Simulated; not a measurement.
**MnSb (P6_3/mmc): equation of state**

Computed with an electronic-structure code (DFT PBE, scalar-relativistic, plane waves, PAW, unless a step's input says otherwise).

These runs use a low cutoff (300 eV) and a coarse mesh on purpose, to show what cheap settings give: their numbers aren't properties of the material.

## (1) The structure to begin with

The structure is hexagonal, space group P6_3/mmc (No. 194). Conventional cell: a = 4.105 Å, b = 4.105 Å, c = 5.624 Å, α = 90.00°, β = 90.00°, γ = 120.00°. Mn (site symmetry -3m) has 6 Sb at 2.76 Å and 2 Mn at 2.81 Å as nearest neighbours. Sb (site symmetry -6m2) has 6 Mn at 2.76 Å as nearest neighbours.

As a file:

```
Mn Sb
1.0
     4.10534    0.00000    0.00000
    -2.05267    3.55533    0.00000
     0.00000    0.00000    5.62393
Mn Sb
2 2
Direct
  0.00000 0.00000 0.00000
  0.00000 0.00000 0.50000
  0.33333 0.66667 0.25000
  0.66667 0.33333 0.75000
```

An earlier run at PBE left this cell at 20.521 Å³/atom and 0.00 GPa (6×6×4 mesh).

Volume factors to run: 0.980, 1.020, 0.960, 1.040.

## (2) Scaling the volume by 0.980

The input, input.yaml:

```yaml
crystal:
  lattice:
    - [4.077783097, 0.0, 0.0]
    - [-2.0388915485, 3.5314637531, 0.0]
    - [0.0, 0.0, 5.5861815479]
  atoms:
    - { symbol: Mn, position: [0.0, 0.0, 0.0], spin: 3.64 }
    - { symbol: Mn, position: [0.0, 0.0, 0.5], spin: 3.64 }
    - { symbol: Sb, position: [0.3333333333, 0.6666666667, 0.25] }
    - { symbol: Sb, position: [0.6666666667, 0.3333333333, 0.75] }
basis:
  ecutwfc: 300
  ecutrho_ratio: 4
kpoints:
  mp_grid: { grid: [6, 6, 4] }
hamiltonian:
  xc: pbe
scf:
  occupations: { method: gaussian, width: 0.05 }
output:
  forces: true
  stress: true
  eigenvalues: true
  populations: true
magnetization:
  spin_polarized: true
relax:
  f_tol: 0.01
  max_steps: 40
  cell: { stress_tol: 0.1, fix: [volume] }
```

Launch:

```bash
$ dft run input.yaml --threads 1 --pin off --max-ram 2560MiB --backend cpu --events-out ev --progress --plain --runs-dir out
```

**Question.** How long does this run take on 1 thread of Arm Neoverse V2, shared host, and how much memory does it need?

About 13 s, with a peak of 0.43 GiB.
